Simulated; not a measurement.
# Al2C: from a guess to a relaxed structure

Aim: relax a trial structure of Al2C and see where it ends.

Method: DFT PBE, scalar-relativistic, plane waves, PAW.

## Step 1: The structure to begin with

The structure is cubic, space group F-43m (No. 216). Conventional cell: a = 4.805 Å, b = 4.805 Å, c = 4.805 Å, α = 90.00°, β = 90.00°, γ = 90.00°. Al (site symmetry -43m) is surrounded by 4 Al at 2.08 Å and 4 C at 2.08 Å. Al (site symmetry -43m) is surrounded by 4 Al at 2.08 Å. C (site symmetry -43m) is surrounded by 4 Al at 2.08 Å.

As a file:

```xyz
3
Lattice="0.0000 2.4023 2.4023 2.4023 0.0000 2.4023 2.4023 2.4023 0.0000" Properties=species:S:1:pos:R:3 pbc="T T T"
Al    1.2011    1.2011    1.2011
Al    0.0000    0.0000    0.0000
C     2.4023    2.4023    2.4023
```

The cell is invented: random cell by space group and Wyckoff sites (F-43m, No. 216). The dimensions are guesses.

## Step 2: A first look at the guess

input.yaml reads:

```yaml
crystal:
  lattice:
    - [0.0, 2.40229799, 2.40229799]
    - [2.40229799, 0.0, 2.40229799]
    - [2.40229799, 2.40229799, 0.0]
  atoms:
    - { symbol: Al, position: [0.25, 0.25, 0.25] }
    - { symbol: Al, position: [0.0, 0.0, 0.0] }
    - { symbol: C, position: [0.5, 0.5, 0.5] }
basis:
  ecutwfc: 420
kpoints:
  mp_grid: { grid: [6, 6, 6] }
hamiltonian:
  xc: pbe
scf:
  occupations: { method: gaussian, width: 0.1 }
  lower_state_search: "off"
output:
  forces: true
  stress: true
  eigenvalues: true
```

Command:

```bash
$ dft run input.yaml --threads 1 --pin off --max-ram 2560MiB --backend cpu --events-out ev --progress --plain --runs-dir out
```

Log, shortened:

```text
[...]
SCF converged after 6 iterations
Free energy (F): -1317.698480 eV
[...]
E sigma→0 (E₀):  -1317.697487 eV
Entropy (-TS):   -0.001986 eV (-0.662 meV/atom)
Fermi energy:    13.881384 eV
[...]
--- Forces (eV/Å), atoms counted from 1 ---
  atom   1  Al    -0.00000000    -0.00000000    -0.00000000
  atom   2  Al     0.00000000    -0.00000000     0.00000000
  atom   3  C      0.00000000     0.00000000     0.00000000
[...]
--- Stress (GPa, compression-positive) ---
      102.262166      -0.000000      -0.000000
       -0.000000     102.262166       0.000000
       -0.000000       0.000000     102.262166
  P = ⅓ Tr σ = 102.2622 GPa (1022.622 kbar)
--- Band table (eV; the first three rows and the last of 16) ---
  k-point 0: bands = ["-3.5492", "9.8984", "9.8984", "9.8984", "12.7987", "15.3098", "15.3098", "15.3098", "19.9362"]
[...]
```

Run time: 1.3 s. Hardware: 1 thread of Intel Xeon at 2.70GHz, shared host; peak memory 0.28 GiB.

From the probe: pressure 102.3 GPa, largest force 0.00 eV/Å, gap on this mesh none (metal). A cheap, loose relaxation comes first.

## Step 3: Spin check on a coarse mesh

Edit input.yaml of step 2 so:

```diff
@@ -8,3 +8,3 @@
     - { symbol: Al, position: [0.0, 0.0, 0.0] }
-    - { symbol: C, position: [0.5, 0.5, 0.5] }
+    - { symbol: C, position: [0.5, 0.5, 0.5], spin: 1.0 }
 basis:
@@ -22 +22,4 @@
   eigenvalues: true
+  populations: true
+magnetization:
+  spin_polarized: true
```

Command:

```bash
$ dft run input.yaml --threads 1 --pin off --max-ram 2560MiB --backend cpu --events-out ev --progress --plain --runs-dir out
```

Log, shortened:

```text
[...]
SCF converged after 14 iterations
Magnetization: 0.0000 μB (5.0000 up, 5.0000 down)
Absolute magnetization: 0.0000 μB (∫|ρ↑−ρ↓|, with the PAW one-centre terms)
Spin contamination: 0.0000 ħ² per cell (⟨S²⟩ above its minimum at these occupations)
Per-site moments (μB) at R_I (Å): [(2.887140093916746e-8, 0.8581860733051219), (-4.1133566258016324e-8, 0.8581860733051219), (-5.378474570538827e-7, 0.8581860733051219)]
Free energy (F): -1317.698480 eV
[...]
E sigma→0 (E₀):  -1317.697487 eV
Entropy (-TS):   -0.001986 eV (-0.662 meV/atom)
Fermi energy:    13.881385 eV
[...]
--- Forces (eV/Å), atoms counted from 1 ---
  atom   1  Al    -0.00000000     0.00000000    -0.00000000
  atom   2  Al     0.00000000    -0.00000000    -0.00000000
  atom   3  C      0.00000000     0.00000000     0.00000000
[...]
--- Stress (GPa, compression-positive) ---
      102.262172       0.000000      -0.000000
        0.000000     102.262172       0.000000
        0.000000       0.000000     102.262172
  P = ⅓ Tr σ = 102.2622 GPa (1022.622 kbar)
--- Band table (eV; the first three rows and the last of 32) ---
  k-point 0 ↑: bands = ["-3.5492", "9.8984", "9.8984", "9.8984", "12.7987", "15.3098", "15.3098", "15.3098", "19.9362", "19.9362"]
[...]
--- Löwdin populations: 3 sites ---
  site symbol       q [e]    m [muB]
     0     Al      2.4899     0.0000
     1     Al      2.5659     0.0000
     2      C      4.8007    -0.0000
  spilling = 0.014353 (of n_electrons = 10.000000)
```

Wall time 3.6 s (1 thread of Intel Xeon at 2.70GHz, shared host); peak memory 0.28 GiB.

By site:

```csv
atom,Löwdin electrons
Al1,2.49
Al2,2.57
C3,4.80
```

The same cell is solved with trial moments on C. The largest site moment that stays is 0.00 μB and the cell's total 0.00 μB. The workflow keeps spin only above 0.25 μB on a site, so the next run goes without spin.

## Step 4: A loose first relaxation

Edit input.yaml of step 3 so:

```diff
@@ -8,3 +8,3 @@
     - { symbol: Al, position: [0.0, 0.0, 0.0] }
-    - { symbol: C, position: [0.5, 0.5, 0.5], spin: 1.0 }
+    - { symbol: C, position: [0.5, 0.5, 0.5] }
 basis:
@@ -22,4 +22,6 @@
   eigenvalues: true
-  populations: true
-magnetization:
-  spin_polarized: true
+relax:
+  adjacent_minimum: "off"
+  f_tol: 0.04
+  max_steps: 70
+  cell: { stress_tol: 0.4 }
```

Command:

```bash
$ dft run input.yaml --threads 1 --pin off --max-ram 2560MiB --backend cpu --events-out ev --progress --plain --runs-dir out
```

Log:

```text
Warning: RAYON_NUM_THREADS=1 ignored (pool sized by the plan → 1); use --threads N
Engine: dft, x86_64-unknown-linux-gnu
Pseudopotentials: kind: paw
Pseudopotential: Al, paw, valence charge 3, recommended cutoff 420 eV (normal), Al.paw
Pseudopotential: C, paw, valence charge 4, recommended cutoff 420 eV (normal), C.paw
Functional definition: PBE
  parameter kappa = 0.804
  parameter beta = 0.06672455060314922
  exchange = pbe_x(kappa = kappa, mu = beta*pi^2/3)
  correlation = pbe_c(beta = beta)
Crystal: 3 atoms, lattice volume = 27.727 Å³
Basis set: ecut = 420 eV, 537 PW (Γ), exchange–correlation on 48×48×48 points (8 copies of the dense FFT grid, shifted against one another)
Bands: 9, of which v1, the nominal top of the filled ones, is band 5 counted from 1 (4 counted from 0)
Symmetry: 24 space group operations
Space group: F-43m (ITA 216), of the structure as read, at distance tolerance 3.0e-5 Å
k-points: 16 of 216 (time reversal used)
Non-local potential: Al, projectors of the file, l = 0: 2, l = 1: 2, l = 2: 1
Non-local potential: C, projectors of the file, l = 0: 2, l = 1: 2, l = 2: 1
PAW form: soft (Blöchl's): semilocal exchange-correlation on the pseudo side does not see the compensation charge
PAW one-centre angular grid: Al, 110 points (default); XC on 64 Gauss nodes
PAW one-centre angular grid: C, 110 points (default); XC on 64 Gauss nodes
Initial density: superposition of atomic densities (neutral atoms: chi_scale 0, normalization atom), corrected by the library's trained network
Initial wavefunctions: pseudopotential atomic-orbital guess
Functional: x = pbe(κ = 0.804, μ = 0.2195149727645171), c = pbe(β = 0.06672455060314922)
SCF iter   1: F=—  HF=-1317.699252 eV  |F-HF|=—  |Δ(HF+E_count)|=         —  Δρ=5.39e-3  dr2=7.06e-3  ethr=1.77e-3  ⟨swp⟩=6.1  Hψ=1161  notcnv=0
preconditioner: auto → none  [insulator: Δε(μ)=0.301 eV  Ē_g=10.889 eV  σ=0.100 eV  W_gap=0.62  n_scr=8 (ndim 8)  ℏωp=22.3 eV  f_vac=0.000  D(μ)=0.40/eV (n_scr^D=0)  ε∞_Penn≈5.2]
SCF iter   2: F=—  HF=-1317.698457 eV  |F-HF|=—  |Δ(HF+E_count)|=   7.95e-4  Δρ=2.51e-3  dr2=1.34e-3  ethr=7.06e-5  ⟨swp⟩=1.1  Hψ=276  notcnv=0
SCF iter   3: F=—  HF=-1317.698487 eV  |F-HF|=—  |Δ(HF+E_count)|=   2.93e-5  Δρ=1.68e-4  dr2=3.59e-6  ethr=1.34e-5  ⟨swp⟩=2.5  Hψ=223  notcnv=0
SCF iter   4: F=—  HF=-1317.698480 eV  |F-HF|=—  |Δ(HF+E_count)|=   6.75e-6  Δρ=2.71e-5  dr2=1.76e-7  ethr=3.59e-8  ⟨swp⟩=2.5  Hψ=232  notcnv=0
iter 5 did not close the SCF: its close was put off for the readings that it lacked (scf_convergence_deferred on its scf_iter line)
SCF iter   5: F=-1317.698480 eV  HF=-1317.698480 eV  |F-HF|=9.37e-10  |Δ(HF+E_count)|=   1.70e-8  Δρ=4.67e-6  dr2=4.89e-9  ethr=1.76e-9  ⟨swp⟩=2.5  Hψ=233  notcnv=0
SCF iter   6: F=-1317.698480 eV  HF=-1317.698480 eV  |F-HF|=5.46e-12  |Δ(HF+E_count)|=  8.25e-11  Δρ=2.30e-7  dr2=1.31e-11  ethr=4.89e-11  ⟨swp⟩=3.4  Hψ=733  notcnv=0
SCF 1 converged in 6 iterations: F = -1317.698480 eV  dr2 = 1.31e-11
relax step   1: F+E_penalty+E_count = -1317.69847985 eV  Δ(F+E_penalty+E_count) = +0.000e0 eV  max|allowed force component| = 4.302e-16 eV/Å  Δτ_max = 0.0000 Å  P = +102.262 GPa  Ω = 27.727 Å³  (6 SCF iters, dr2 threshold 1.00e-7 eV, accepted)
Crystal: 3 atoms, lattice volume = 31.984 Å³
Basis set: ecut = 420 eV, 609 PW (Γ), exchange–correlation on 48×48×48 points (8 copies of the dense FFT grid, shifted against one another)
Initial density: handed on by an earlier stage of this run
Initial wavefunctions: those handed on with the density
iter 1 solved again at ethr=1.14e-3 eV; its pass at ethr=3.10e-3 eV (dr2=1.14e-1 eV) is discarded
SCF iter   1: F=—  HF=-1319.764109 eV  |F-HF|=—  |Δ(HF+E_count)|=         —  Δρ=1.56e-2  dr2=1.13e-1  ethr=1.14e-3  ⟨swp⟩=1.0  Hψ=1272  notcnv=0
preconditioner: auto → none  [insulator: Δε(μ)=0.195 eV  Ē_g=9.872 eV  σ=0.100 eV  W_gap=0.76  n_scr=8 (ndim 8)  ℏωp=20.8 eV  f_vac=0.000  D(μ)=0.66/eV (n_scr^D=0)  ε∞_Penn≈5.4]
SCF iter   2: F=—  HF=-1319.733798 eV  |F-HF|=—  |Δ(HF+E_count)|=   3.03e-2  Δρ=5.49e-3  dr2=1.36e-2  ethr=1.13e-3  ⟨swp⟩=2.6  Hψ=211  notcnv=0
SCF iter   3: F=—  HF=-1319.729030 eV  |F-HF|=—  |Δ(HF+E_count)|=   4.77e-3  Δρ=7.40e-4  dr2=1.23e-4  ethr=1.36e-4  ⟨swp⟩=2.6  Hψ=218  notcnv=0
SCF iter   4: F=—  HF=-1319.728874 eV  |F-HF|=—  |Δ(HF+E_count)|=   1.56e-4  Δρ=5.26e-5  dr2=7.47e-7  ethr=1.23e-6  ⟨swp⟩=2.4  Hψ=222  notcnv=0
iter 5 did not close the SCF: its close was put off for the readings that it lacked (scf_convergence_deferred on its scf_iter line)
SCF iter   5: F=-1319.728874 eV  HF=-1319.728874 eV  |F-HF|=1.42e-8  |Δ(HF+E_count)|=   3.01e-7  Δρ=9.44e-6  dr2=3.17e-8  ethr=7.47e-9  ⟨swp⟩=2.5  Hψ=231  notcnv=0
SCF iter   6: F=-1319.728874 eV  HF=-1319.728874 eV  |F-HF|=8.55e-11  |Δ(HF+E_count)|=   2.02e-9  Δρ=8.01e-7  dr2=1.93e-10  ethr=3.17e-10  ⟨swp⟩=2.8  Hψ=585  notcnv=0
SCF 2 converged in 6 iterations: F = -1319.728874 eV  dr2 = 1.93e-10
relax step   2: F+E_penalty+E_count = -1319.72887434 eV  Δ(F+E_penalty+E_count) = -2.030e0 eV  max|allowed force component| = 2.903e-16 eV/Å  Δτ_max = 0.0000 Å  P = +55.726 GPa  Ω = 31.984 Å³  energy of the carried Pulay correction = -5.755e-3 eV  (6 SCF iters, dr2 threshold 3.00e-7 eV, accepted)
Crystal: 3 atoms, lattice volume = 36.654 Å³
Basis set: ecut = 420 eV, 725 PW (Γ), exchange–correlation on 48×48×48 points (8 copies of the dense FFT grid, shifted against one another)
iter 1 solved again at ethr=6.17e-4 eV; its pass at ethr=3.10e-3 eV (dr2=6.17e-2 eV) is discarded
SCF iter   1: F=—  HF=-1320.915361 eV  |F-HF|=—  |Δ(HF+E_count)|=         —  Δρ=1.04e-2  dr2=6.13e-2  ethr=6.17e-4  ⟨swp⟩=1.0  Hψ=1283  notcnv=0
preconditioner: auto → none  [insulator: Δε(μ)=0.466 eV  Ē_g=9.013 eV  σ=0.100 eV  W_gap=0.77  n_scr=8 (ndim 8)  ℏωp=19.4 eV  f_vac=0.000  D(μ)=0.53/eV (n_scr^D=0)  ε∞_Penn≈5.6]
SCF iter   2: F=—  HF=-1320.900270 eV  |F-HF|=—  |Δ(HF+E_count)|=   1.51e-2  Δρ=3.89e-3  dr2=8.15e-3  ethr=6.13e-4  ⟨swp⟩=1.4  Hψ=162  notcnv=0
SCF iter   3: F=—  HF=-1320.897875 eV  |F-HF|=—  |Δ(HF+E_count)|=   2.40e-3  Δρ=5.08e-4  dr2=7.68e-5  ethr=8.15e-5  ⟨swp⟩=2.6  Hψ=222  notcnv=0
SCF iter   4: F=—  HF=-1320.897748 eV  |F-HF|=—  |Δ(HF+E_count)|=   1.27e-4  Δρ=4.82e-5  dr2=1.08e-6  ethr=7.68e-7  ⟨swp⟩=2.4  Hψ=225  notcnv=0
iter 5 did not close the SCF: its close was put off for the readings that it lacked (scf_convergence_deferred on its scf_iter line)
SCF iter   5: F=-1320.897748 eV  HF=-1320.897748 eV  |F-HF|=1.50e-8  |Δ(HF+E_count)|=   8.84e-8  Δρ=6.11e-6  dr2=1.17e-8  ethr=1.08e-8  ⟨swp⟩=2.5  Hψ=226  notcnv=0
SCF iter   6: F=-1320.897748 eV  HF=-1320.897748 eV  |F-HF|=6.00e-11  |Δ(HF+E_count)|=   1.84e-8  Δρ=8.29e-7  dr2=3.34e-10  ethr=1.17e-10  ⟨swp⟩=1.5  Hψ=439  notcnv=0
SCF 3 converged in 6 iterations: F = -1320.897748 eV  dr2 = 3.34e-10
relax step   3: F+E_penalty+E_count = -1320.89774779 eV  Δ(F+E_penalty+E_count) = -1.169e0 eV  max|allowed force component| = 2.963e-16 eV/Å  Δτ_max = 0.0000 Å  P = +26.776 GPa  Ω = 36.654 Å³  energy of the carried Pulay correction = -1.120e-2 eV  (6 SCF iters, dr2 threshold 3.00e-7 eV, accepted)
[... 12 lines left out ...]
relax step   4: F+E_penalty+E_count = -1321.42153124 eV  Δ(F+E_penalty+E_count) = -5.238e-1 eV  max|allowed force component| = 2.637e-16 eV/Å  Δτ_max = 0.0000 Å  P = +7.111 GPa  Ω = 41.896 Å³  energy of the carried Pulay correction = -1.646e-2 eV  (6 SCF iters, dr2 threshold 3.00e-7 eV, accepted)
[... 11 lines left out ...]
relax step   5: F+E_penalty+E_count = -1321.47724103 eV  Δ(F+E_penalty+E_count) = -5.571e-2 eV  max|allowed force component| = 3.061e-16 eV/Å  Δτ_max = 0.0000 Å  P = +1.232 GPa  Ω = 44.176 Å³  energy of the carried Pulay correction = -1.852e-2 eV  (6 SCF iters, dr2 threshold 3.00e-7 eV, accepted)
[... 13 lines left out ...]
relax step   6: F+E_penalty+E_count = -1321.47886327 eV  Δ(F+E_penalty+E_count) = -1.622e-3 eV  max|allowed force component| = 2.552e-16 eV/Å  Δτ_max = 0.0000 Å  P = -0.000 GPa  Ω = 44.728 Å³  energy of the carried Pulay correction = -1.900e-2 eV  (6 SCF iters, dr2 threshold 3.00e-7 eV, accepted)
[... 11 lines left out ...]
relax step   7: F+E_penalty+E_count = -1321.62720421 eV  Δ(F+E_penalty+E_count) = -1.483e-1 eV  max|allowed force component| = 2.575e-16 eV/Å  Δτ_max = 0.0000 Å  P = +2.582 GPa  Ω = 44.728 Å³  stress off target by 2.58e0 GPa  SCF on the basis re-selected at this cell (its energy is not comparable with the rows above)  (6 SCF iters)
[... 13 lines left out ...]
relax step   8: F+E_penalty+E_count = -1321.63681604 eV  Δ(F+E_penalty+E_count) = -9.612e-3 eV  max|allowed force component| = 3.115e-16 eV/Å  Δτ_max = 0.0000 Å  P = +0.269 GPa  Ω = 45.951 Å³  energy of the carried Pulay correction = -1.079e-3 eV  (6 SCF iters, dr2 threshold 3.00e-7 eV, accepted)
iter 1 solved again at ethr=2.34e-8 eV; its pass at ethr=3.10e-3 eV (dr2=2.34e-6 eV) is discarded
SCF iter   1: F=—  HF=-1321.637862 eV  |F-HF|=—  |Δ(HF+E_count)|=         —  Δρ=5.94e-5  dr2=3.23e-7  ethr=2.34e-8  ⟨swp⟩=3.1  Hψ=1527  notcnv=0
preconditioner: auto → none  [insulator: Δε(μ)=0.539 eV  Ē_g=7.822 eV  σ=0.100 eV  W_gap=1.00  n_scr=8 (ndim 8)  ℏωp=17.3 eV  f_vac=0.000  D(μ)=0.00/eV (n_scr^D=0)  ε∞_Penn≈5.9]
SCF iter   2: F=—  HF=-1321.637846 eV  |F-HF|=—  |Δ(HF+E_count)|=   1.60e-5  Δρ=2.93e-5  dr2=5.76e-8  ethr=3.23e-9  ⟨swp⟩=2.5  Hψ=215  notcnv=0
iter 3 did not close the SCF: its close was put off for the readings that it lacked (scf_convergence_deferred on its scf_iter line)
SCF iter   3: F=-1321.637847 eV  HF=-1321.637847 eV  |F-HF|=4.18e-9  |Δ(HF+E_count)|=   3.75e-7  Δρ=3.24e-6  dr2=1.15e-9  ethr=5.76e-10  ⟨swp⟩=2.0  Hψ=223  notcnv=0
iter 4 did not close the SCF: its close was put off for the readings that it lacked (scf_convergence_deferred on its scf_iter line)
SCF iter   4: F=-1321.637847 eV  HF=-1321.637847 eV  |F-HF|=1.24e-10  |Δ(HF+E_count)|=   4.42e-9  Δρ=5.60e-7  dr2=2.50e-11  ethr=1.15e-11  ⟨swp⟩=2.0  Hψ=224  notcnv=0
iter 5 did not close the SCF: its close was put off for the readings that it lacked (scf_convergence_deferred on its scf_iter line)
SCF iter   5: F=-1321.637847 eV  HF=-1321.637847 eV  |F-HF|=4.55e-13  |Δ(HF+E_count)|=  1.33e-10  Δρ=4.65e-8  dr2=6.08e-13  ethr=1.00e-12  ⟨swp⟩=2.0  Hψ=223  notcnv=0
SCF iter   6: F=-1321.637847 eV  HF=-1321.637847 eV  |F-HF|=2.27e-13  |Δ(HF+E_count)|=  6.82e-13  Δρ=5.35e-9  dr2=7.85e-15  ethr=1.00e-12  ⟨swp⟩=1.0  Hψ=352  notcnv=0
SCF 9 converged in 6 iterations: F = -1321.637847 eV  dr2 = 7.85e-15
relax step   9: F+E_penalty+E_count = -1321.63784652 eV  Δ(F+E_penalty+E_count) = -1.030e-3 eV  max|allowed force component| = 3.223e-16 eV/Å  Δτ_max = 0.0000 Å  P = +0.268 GPa  Ω = 45.951 Å³  stress off target by 2.68e-1 GPa  SCF on the basis re-selected at this cell (its energy is not comparable with the rows above)  (6 SCF iters)
basis re-selected at this cell: Δ(F+E_penalty+E_count) = -1.030e-3 eV, ΔP = -0.001 GPa vs the last step (what re-selecting the basis moved, of the pressure what is left beyond the Pulay correction that the steps carried, after the strain that the cell walked since its last selection, with what the two solves' SCF thresholds leave and, on support functions, any second-order correction that the steps lacked; it is no measure of the basis error at this ecutwfc). This SCF's stress stands 2.68e-1 GPa from its target on what of the cell is left free (relax.cell.stress_tol is 4.00e-1 GPa) and its largest allowed force component is 3.22e-16 eV/Å (relax.f_tol is 4.00e-2 eV/Å): within both
SCF converged after 6 iterations
Free energy (F): -1321.637847 eV
Harris-Foulkes:  -1321.637847 eV  (|F-HF|=2.27e-13)
Internal energy: -1321.637842 eV  (E = F + TS)
E sigma→0 (E₀):  -1321.637844 eV
Entropy (-TS):   -0.000005 eV (-0.002 meV/atom)
Fermi energy:    6.748142 eV
--- Per-component energies (eV) ---
  E_band       = 15.530341
  E_kinetic    = 122.021544
  E_local      = -95.986162  (includes V_loc(G=0)·N_el)
  E_nonlocal   = 50.083959
  E_hartree    = 32.351241
  E_xc         = -124.272227
  E_vxc        = -113.006053  (∫ρ·V_xc dr)
  E_paw        = -1032.670272  (= ΣΔE_a)
  E_vpaw       = -12.285427  (= ΣTr[D̂ρ^β])
  E_aug_tail   = -0.000001  (compensation charges beyond the density's cutoff)
  E_ewald      = -273.165923
  E_smearing   = -0.000005  (= −TS)
  E_closure    = -0.000000  (closes the sum)
  Σ components = -1321.637847   (vs F -1321.637847, Δ=0.00e0)
--- Forces (eV/Å), atoms counted from 1 ---
  atom   1  Al    -0.00000000    -0.00000000     0.00000000
  atom   2  Al    -0.00000000    -0.00000000    -0.00000000
  atom   3  C      0.00000000     0.00000000     0.00000000
  max |Σ_I F_I| component: 2.54e-16 eV/Å
--- Stress (GPa, compression-positive) ---
        0.267874      -0.000000      -0.000000
       -0.000000       0.267874       0.000000
       -0.000000       0.000000       0.267874
  P = ⅓ Tr σ = 0.2679 GPa (2.679 kbar)
--- Band table (eV; the first three rows and the last of 16) ---
  k-point 0: bands = ["-5.7144", "3.3096", "5.0564", "5.0564", "5.0564", "8.3205", "8.3205", "8.3205", "12.0282"]
  k-point 1: bands = ["-5.4144", "1.9960", "4.8873", "4.8873", "5.3690", "8.2858", "8.2858", "8.3103", "11.5279"]
  k-point 2: bands = ["-4.5967", "-0.0362", "4.6530", "4.6530", "5.1888", "7.7240", "7.7240", "8.5480", "12.0025"]
  k-point 15: bands = ["-3.2964", "0.0774", "1.0167", "2.1821", "5.3490", "8.6048", "8.6752", "10.9192", "11.1999"]
--- Relaxed structure (7 steps of the walk, 7 accepted, 2 SCFs on fresh bases) ---
  F+E_penalty+E_count = -1321.63784652 eV   max|allowed force component| = 3.223e-16 eV/Å   (the final SCF, on the basis selected at the relaxed cell)
  cell:  # Å, volume = 45.9514 Å³
    - [1.6549361971403415e-33, 2.84286425207473, 2.84286425207473]
    - [2.84286425207473, 6.292253152960443e-33, 2.84286425207473]
    - [2.84286425207473, 2.84286425207473, 5.043888037985525e-33]
  atoms:
    - { symbol: Al, position: [0.25, 0.25, 0.25] }
    - { symbol: Al, position: [-6.881285651545575e-34, 2.650074409494898e-34, 7.415754440015135e-34] }
    - { symbol: C, position: [0.5, 0.5, 0.5] }
```

It took 14 s on 1 thread of Intel Xeon at 2.70GHz, shared host; peak memory 0.32 GiB.

The steps of the relaxation:

```csv
step,energy from step 1 (eV/cell),largest force component (eV/Å),pressure (GPa),volume (Å³)
1,0.0000,0.0000,102.26,27.73
2,-2.0304,0.0000,55.73,31.98
3,-3.1993,0.0000,26.78,36.65
4,-3.7231,0.0000,7.11,41.90
5,-3.7788,0.0000,1.23,44.18
6,-3.7804,0.0000,0.00,44.73
7,-3.9287,0.0000,2.58,44.73
8,-3.9383,0.0000,0.27,45.95
9,-3.9394,0.0000,0.27,45.95
```

Step 1 is the start. Steps 7, 9 each repeat the geometry before them on a plane-wave basis chosen anew, so the energy can jump there without any move.

Lengths and angles in the start's conventional setting:

|  | before | after | change |
| --- | --- | --- | --- |
| a (Å) | 4.805 | 5.686 | +18.3 % |
| b (Å) | 4.805 | 5.686 | +18.3 % |
| c (Å) | 4.805 | 5.686 | +18.3 % |
| volume (Å³/atom) | 9.24 | 15.32 | +65.7 % |
| shortest distance (Å) | 2.080 | 2.462 | +18.3 % |
| space group (0.01 Å) | F-43m | F-43m | same |

The run keeps the 24 symmetry operations of the start, so it could not have lowered the symmetry.

(Continued in part 2 of 2.)
